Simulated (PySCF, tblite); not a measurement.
# C₃H₁₃NOSi₂: a rotation path, then NMR shifts on frames, part 2 of 2

tblite 0.8.0 and PySCF 2.14.0. Atoms count from 0. The steps go on from the part before.

## (5) Nuclear shieldings: image 7, PBE0/pcSseg-1

The job: settings as JSON, then the geometry in Å.

```
{"job": {"kind": "nmr", "xc": "PBE0", "basis": "pcSseg-1", "pop": false}, "charge": 0, "multiplicity": 1}
C     -0.729000     0.380600     1.698500
Si    -0.790700     0.017800    -0.168200
C     -1.476100     1.511800    -1.131500
C     -1.810000    -1.547100    -0.549700
O      0.734100    -0.276200    -0.674600
Si     2.335200    -0.032100    -0.623600
N      2.894400    -0.344700     0.976200
H     -0.246900    -0.432100     2.232700
H     -0.149900     1.278200     1.892300
H     -1.714500     0.517600     2.130300
H     -0.882700     2.403500    -0.951600
H     -1.467300     1.326200    -2.201400
H     -2.500600     1.734700    -0.849800
H     -2.844200    -1.417800    -0.242900
H     -1.416600    -2.417400    -0.031800
H     -1.812400    -1.765900    -1.613800
H      2.644900     1.375000    -0.869000
H      2.817400    -0.933600    -1.674100
H      3.874500    -0.225700     1.172400
H      2.535100    -1.142100     1.476700
```

Level: GIAO PBE0/pcSseg-1 NMR shielding, non-relativistic, gas phase.

Output:

```text
coarse grid: 16720 points
cycle   1  E = -830.4386866718  dE =  4.612e-01  |g| = 9.441e-01  |ddm| = 3.899e+00
cycle   2  E = -830.2612831080  dE =  1.774e-01  |g| = 1.345e+00  |ddm| = 1.822e+00
cycle   3  E = -830.6107893977  dE = -3.495e-01  |g| = 1.719e-01  |ddm| = 1.254e+00
cycle   4  E = -830.6165116437  dE = -5.722e-03  |g| = 3.839e-02  |ddm| = 1.462e-01
cycle   5  E = -830.6168054917  dE = -2.938e-04  |g| = 1.323e-02  |ddm| = 3.973e-02
cycle   6  E = -830.6168410230  dE = -3.553e-05  |g| = 2.825e-03  |ddm| = 1.286e-02
cycle   7  E = -830.6168426466  dE = -1.624e-06  |g| = 4.623e-04  |ddm| = 2.461e-03
final grid: 149512 points
cycle   8  E = -830.6631961857  dE = -2.567e-05  |g| = 1.169e-02  |ddm| = 2.301e-02
cycle   9  E = -830.6631688725  dE =  2.731e-05  |g| = 1.671e-02  |ddm| = 1.982e-02
cycle  10  E = -830.6632243572  dE = -5.548e-05  |g| = 1.703e-03  |ddm| = 1.212e-02
cycle  11  E = -830.6632249408  dE = -5.836e-07  |g| = 1.519e-04  |ddm| = 1.345e-03
cycle  12  E = -830.6632249444  dE = -3.630e-09  |g| = 6.958e-05  |ddm| = 1.901e-04
cycle  13  E = -830.6632249453  dE = -8.222e-10  |g| = 2.506e-05  |ddm| = 6.654e-05
converged SCF energy = -830.6632249453

GIAO shielding tensors (ppm)
atom      isotropic    diamagn.    paramagn.     s11        s22        s33       span
  0 C      183.519     257.704     -74.185    174.590    184.479    191.487     16.897
  1 Si     339.870     881.663    -541.793    325.831    335.718    358.062     32.231
  2 C      184.971     256.006     -71.035    176.910    183.841    194.162     17.252
  3 C      184.011     255.895     -71.883    175.088    183.284    193.662     18.574
  4 O      272.108     402.695    -130.587    238.078    257.164    321.081     83.003
  5 Si     385.721     881.250    -495.529    366.724    376.689    413.751     47.027
  6 N      245.905     318.079     -72.174    203.037    253.781    280.897     77.860
  7 H       31.528      34.239      -2.711     27.804     29.590     37.190      9.386
  8 H       31.276      33.823      -2.547     27.856     28.957     37.016      9.160
  9 H       31.831      31.787       0.043     27.622     28.881     38.988     11.366
 10 H       31.414      32.727      -1.313     27.210     29.334     37.697     10.487
 11 H       31.468      31.552      -0.084     27.538     28.907     37.960     10.422
 12 H       31.855      30.829       1.026     27.848     29.011     38.706     10.859
 13 H       31.916      30.787       1.129     27.887     29.169     38.692     10.805
 14 H       31.495      32.538      -1.043     27.332     29.359     37.794     10.462
 15 H       31.363      31.459      -0.096     27.445     28.852     37.794     10.349
 16 H       26.625      30.617      -3.992     23.178     24.914     31.785      8.607
 17 H       26.351      29.725      -3.374     22.229     24.799     32.023      9.794
 18 H       31.683      28.742       2.941     24.632     26.422     43.995     19.363
 19 H       31.284      33.406      -2.122     24.171     29.276     40.404     16.233
```

Wall time 28 s (1 thread of Arm Neoverse V2, shared host); peak memory 0.91 GiB.

Key values: δ C0 3.4, C3 2.9, C2 2.0, Si1 9.3, H17 5.37, H16 5.09 ppm.

## (6) NMR shieldings: image 8, PBE0/pcSseg-1

The job: settings as JSON, then the geometry in Å.

```
{"job": {"kind": "nmr", "xc": "PBE0", "basis": "pcSseg-1", "pop": false}, "charge": 0, "multiplicity": 1}
C     -0.759700     0.487600     1.694800
Si    -0.781900     0.064000    -0.161000
C     -1.523500     1.499100    -1.168600
C     -1.711400    -1.566900    -0.481400
O      0.743200    -0.170200    -0.692500
Si     2.348600     0.027200    -0.610300
N      2.855500    -0.554100     0.930300
H     -0.267500    -0.292300     2.268100
H     -0.215500     1.410200     1.872700
H     -1.760500     0.610600     2.096700
H     -0.958000     2.413600    -1.016300
H     -1.508200     1.280200    -2.231900
H     -2.553000     1.697600    -0.888300
H     -2.750100    -1.493200    -0.175700
H     -1.265300    -2.392400     0.065200
H     -1.696200    -1.827000    -1.535300
H      2.698900     1.446000    -0.634000
H      2.815000    -0.712100    -1.787800
H      3.829500    -0.505000     1.177600
H      2.454900    -1.412200     1.274900
```

With the program's defaults for keys left out, this is: GIAO PBE0/pcSseg-1 NMR shielding, non-relativistic, gas phase.

Output:

```text
coarse grid: 16720 points
cycle   1  E = -830.4375144171  dE =  4.664e-01  |g| = 9.461e-01  |ddm| = 3.897e+00
cycle   2  E = -830.2588461359  dE =  1.787e-01  |g| = 1.348e+00  |ddm| = 1.830e+00
cycle   3  E = -830.6104150791  dE = -3.516e-01  |g| = 1.717e-01  |ddm| = 1.261e+00
cycle   4  E = -830.6161207317  dE = -5.706e-03  |g| = 3.854e-02  |ddm| = 1.464e-01
cycle   5  E = -830.6164170071  dE = -2.963e-04  |g| = 1.328e-02  |ddm| = 3.979e-02
cycle   6  E = -830.6164528614  dE = -3.585e-05  |g| = 2.824e-03  |ddm| = 1.293e-02
cycle   7  E = -830.6164544807  dE = -1.619e-06  |g| = 4.658e-04  |ddm| = 2.471e-03
final grid: 149512 points
cycle   8  E = -830.6632633321  dE = -2.481e-05  |g| = 1.172e-02  |ddm| = 2.226e-02
cycle   9  E = -830.6632359670  dE =  2.737e-05  |g| = 1.674e-02  |ddm| = 1.995e-02
cycle  10  E = -830.6632916982  dE = -5.573e-05  |g| = 1.697e-03  |ddm| = 1.216e-02
cycle  11  E = -830.6632922785  dE = -5.803e-07  |g| = 1.549e-04  |ddm| = 1.349e-03
cycle  12  E = -830.6632922822  dE = -3.685e-09  |g| = 7.105e-05  |ddm| = 1.883e-04
cycle  13  E = -830.6632922830  dE = -8.513e-10  |g| = 2.576e-05  |ddm| = 6.924e-05
converged SCF energy = -830.6632922830

GIAO shielding tensors (ppm)
atom      isotropic    diamagn.    paramagn.     s11        s22        s33       span
  0 C      183.876     257.582     -73.706    175.421    184.381    191.826     16.405
  1 Si     340.318     881.713    -541.395    328.041    334.628    358.284     30.244
  2 C      184.705     255.842     -71.136    176.105    184.003    194.008     17.903
  3 C      184.072     256.074     -72.002    175.245    183.223    193.748     18.503
  4 O      272.641     402.555    -129.913    240.484    256.308    321.131     80.647
  5 Si     385.739     881.326    -495.587    367.788    375.314    414.115     46.327
  6 N      245.648     318.083     -72.435    202.090    253.903    280.950     78.860
  7 H       31.411      34.060      -2.649     27.555     29.475     37.202      9.647
  8 H       31.326      33.573      -2.247     27.893     28.853     37.231      9.337
  9 H       31.825      31.715       0.110     27.697     28.921     38.857     11.160
 10 H       31.438      32.514      -1.076     27.333     29.335     37.647     10.314
 11 H       31.457      31.488      -0.031     27.478     28.936     37.958     10.480
 12 H       31.887      30.743       1.144     27.845     29.031     38.786     10.940
 13 H       31.937      30.920       1.017     27.873     29.132     38.805     10.932
 14 H       31.556      32.923      -1.367     27.457     29.521     37.689     10.232
 15 H       31.394      31.668      -0.274     27.487     28.847     37.848     10.361
 16 H       26.622      30.574      -3.952     23.230     24.796     31.840      8.610
 17 H       26.346      29.760      -3.414     22.299     24.735     32.005      9.705
 18 H       31.664      28.847       2.817     24.625     26.310     44.058     19.432
 19 H       31.317      33.541      -2.224     24.250     29.328     40.372     16.122
```

Wall time 29 s (1 thread of Arm Neoverse V2, shared host); peak memory 0.91 GiB.

In short: δ C0 3.0, C3 2.9, C2 2.2, Si1 8.8, H17 5.37, H16 5.09 ppm.

## (7) Side by side: NMR shifts

Shifts (ppm) of some atoms, chosen among heavy atoms and hydrogens apart, with basis size and wall time:

| frame | C2 | C0 | C3 | H14 | H8 | Si1 | O4 | functions | time |
| --- | --- | --- | --- | --- | --- | --- | --- | --- | --- |
| image 0 | 3.0 | 2.8 | 2.2 | 0.25 | 0.17 | 8.2 | 63.0 | 198 | 30 s |
| image 3 | 1.3 | 3.0 | 2.8 | 0.34 | 0.16 | 8.7 | 63.4 | 198 | 30 s |
| image 7 | 2.0 | 3.4 | 2.9 | 0.22 | 0.44 | 9.3 | 64.0 | 198 | 28 s |
| image 8 | 2.2 | 3.0 | 2.9 | 0.16 | 0.39 | 8.8 | 63.4 | 198 | 29 s |

## (8) Summary of results

This closing draws on all 2 parts.

```
                                        quantity                                                                                value
                                         barrier                                                   0.005 eV (0.1 kcal/mol) at image 7
                           end to end (GFN2-xTB)                                                                             0.001 eV
 13C shifts against TMS (PBE0/pcSseg-1, image 0)                                                                    3.0, 2.8, 2.2 ppm
  1H shifts against TMS (PBE0/pcSseg-1, image 0)  5.37, 5.09, 0.41, 0.38, 0.32, 0.28, 0.28, 0.25, 0.17, 0.03, -0.11, -0.19, -0.22 ppm
29Si shifts against TMS (PBE0/pcSseg-1, image 0)                                                                       8.2, -36.9 ppm
 17O shifts against H2O (PBE0/pcSseg-1, image 0)                                                                             63.0 ppm
 15N shifts against NH3 (PBE0/pcSseg-1, image 0)                                                                             21.8 ppm
                        range of the shift of C2                                                                       1.3 to 3.0 ppm
```

What this shows: Along the band the dihedral turns by 123°, and the top (dihedral 205°) lies 0.1 kcal/mol above the start (GFN2-xTB, rough), so at room temperature this motion is fast. The top was not checked by a frequency run. Shifts at one fixed geometry are not the observed spectrum, which averages over the motion. In ppm, C2 moves most: its shift spreads over 1.6 ppm, from 1.3 (image 3) to 3.0 (image 0).
